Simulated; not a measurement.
# C2H6ClFSi: single point in a Gaussian basis, by script

Wanted for C2H6ClFSi: a single point in a Gaussian basis. SMILES: C[SiH](Cl)CF.

All numbers are computed with the Python package of the program. Level of theory: PBE/6-31G*.

**1. The structure**

Bond lengths: C1–Si2 1.809 Å, Si2–Cl3 2.034 Å, Si2–C4 1.873 Å, C4–F5 1.396 Å, C1–H6 1.091 Å, C1–H7 1.065 Å, C1–H8 1.153 Å, Si2–H9 1.529 Å, C4–H10 1.021 Å, C4–H11 1.103 Å. Angles (14 of 18 angles, heavy atoms first): C1–Si2–Cl3 106.0°, C1–Si2–C4 115.4°, Cl3–Si2–C4 107.9°, Si2–C4–F5 107.1°, C1–Si2–H9 110.6°, Cl3–Si2–H9 105.4°, C4–Si2–H9 110.9°, Si2–C1–H6 113.7°, Si2–C1–H7 113.6°, Si2–C1–H8 108.0°, Si2–C4–H10 113.0°, Si2–C4–H11 107.9°, F5–C4–H10 110.5°, F5–C4–H11 103.8°.

No structure file is read: the coordinates are typed or built in the script.

**2. Script**

c2h6clfsi.py reads:

```python
import logging
import sys

import dft as az

logging.basicConfig(stream=sys.stdout, format='%(name)s: %(message)s')
logger = logging.getLogger('c2h6clfsi')
logger.setLevel(logging.INFO)


def main() -> None:
    mol = (
        az.Crystal.molecule()
        .atom('C', (-1.3557, -0.3447, 0.661))
        .atom('Si', (0.4003, 0.0735, 0.5425))
        .atom('Cl', (1.4053, -1.4723, 1.4011))
        .atom('C', (1.0581, 0.2918, -1.198))
        .atom('F', (0.271, 1.2669, -1.8141))
        .atom('H', (-1.7203, -0.4231, 1.6864))
        .atom('H', (-1.6262, -1.2102, 0.1026))
        .atom('H', (-1.9609, 0.5329, 0.2208))
        .atom('H', (0.721, 1.2956, 1.404))
        .atom('H', (2.0426, 0.5605, -1.2219))
        .atom('H', (0.8303, -0.6278, -1.7638))
    )

    calc = (
        mol.calculation()
        .basis(gaussian='6-31G*')
        .functional('PBE')
        .accuracy('high')
    )
    outcome = calc.run(threads=1)
    report = outcome.report

    logger.info('reference energy %16.6f eV' % report['reference_energy_ev'])
    logger.info('total energy     %16.6f eV' % report['free_energy_ev'])
    print('occupied orbitals outside the frozen core (up, down):', report['n_occupied'], ' frozen:', report['n_frozen'], ' virtual:', report['n_virtual'])


if __name__ == '__main__':
    main()
```

**3. Running it**

Command:

```console
python c2h6clfsi.py
```

Log:

```text
c2h6clfsi: reference energy    -25274.008892 eV
c2h6clfsi: total energy        -25274.008892 eV
occupied orbitals outside the frozen core (up, down): [29, 29]  frozen: 0  virtual: [66, 66]
```

Run time: 9.7 s. Hardware: 1 thread of Arm Neoverse V1, shared host; peak memory 0.33 GiB.

**4. What the engine kept of the run**

The report of the run holds:

```
             item         value
SCF cycles in all            24
         orbitals            95
total energy (eV)  -25274.00889
```

**5. The command-line twin**

Run from a file, the same calculation prints its log.

input.yaml reads:

```yaml
crystal:
  periodic: [false, false, false]
  atoms:
    - { symbol: C, position_ang: [-1.3557, -0.3447, 0.661] }
    - { symbol: Si, position_ang: [0.4003, 0.0735, 0.5425] }
    - { symbol: Cl, position_ang: [1.4053, -1.4723, 1.4011] }
    - { symbol: C, position_ang: [1.0581, 0.2918, -1.198] }
    - { symbol: F, position_ang: [0.271, 1.2669, -1.8141] }
    - { symbol: H, position_ang: [-1.7203, -0.4231, 1.6864] }
    - { symbol: H, position_ang: [-1.6262, -1.2102, 0.1026] }
    - { symbol: H, position_ang: [-1.9609, 0.5329, 0.2208] }
    - { symbol: H, position_ang: [0.721, 1.2956, 1.404] }
    - { symbol: H, position_ang: [2.0426, 0.5605, -1.2219] }
    - { symbol: H, position_ang: [0.8303, -0.6278, -1.7638] }
accuracy: high
basis:
  gaussian: { orbitals: "6-31G*" }
hamiltonian:
  xc: pbe
```

Command:

```console
dft run input.yaml --threads 1 --pin off --max-ram 4096MiB --backend cpu --events-out ev --progress --plain --runs-dir out
```

Log:

```text
Warning: RAYON_NUM_THREADS=1 ignored (pool sized by the plan → 1); use --threads N
Engine: dft, aarch64-unknown-linux-gnu
Functional definition: PBE
  parameter kappa = 0.804
  parameter beta = 0.06672455060314922
  exchange = pbe_x(kappa = kappa, mu = beta*pi^2/3)
  correlation = pbe_c(beta = beta)
2168 factors; integrals over basis functions are off by at most 4.4e-9 eV
mean field evaluation 1: about -25266.1496 eV, gradient 5.8e1 eV
mean field evaluation 2: about -25258.7659 eV, gradient 7.5e1 eV
mean field evaluation 4: about -25273.9989 eV, gradient 3.1e0 eV
mean field evaluation 8: about -25274.0089 eV, gradient 6.1e-2 eV
mean field evaluation 16: about -25274.0089 eV, gradient 8.2e-6 eV
mean field -25274.00888944 eV, -928.8026953485 hartree, gradient 4.6e-8 eV, S^2 0.000000; 0 other end points of the search recorded, 0 dependent functions left out
reference -25274.00889243 eV, -928.8026954583 hartree; 29, 29 occupied and 66, 66 virtual orbitals, 2168 factors
Total energy: -25274.00889243 eV, -928.8026954583 hartree
```

Run time: 9.3 s. Hardware: 1 thread of Arm Neoverse V1, shared host; peak memory 0.26 GiB.

Script and command line differ by 0.000 meV in the energy.

**6. Results**

| quantity | value |
| --- | --- |
| total energy | -25274.0089 eV |

The run converged in 24 cycles with 95 orbitals. The geometry is a force-field or estimated start, not a minimum of this method, and the basis set is short of its limit.
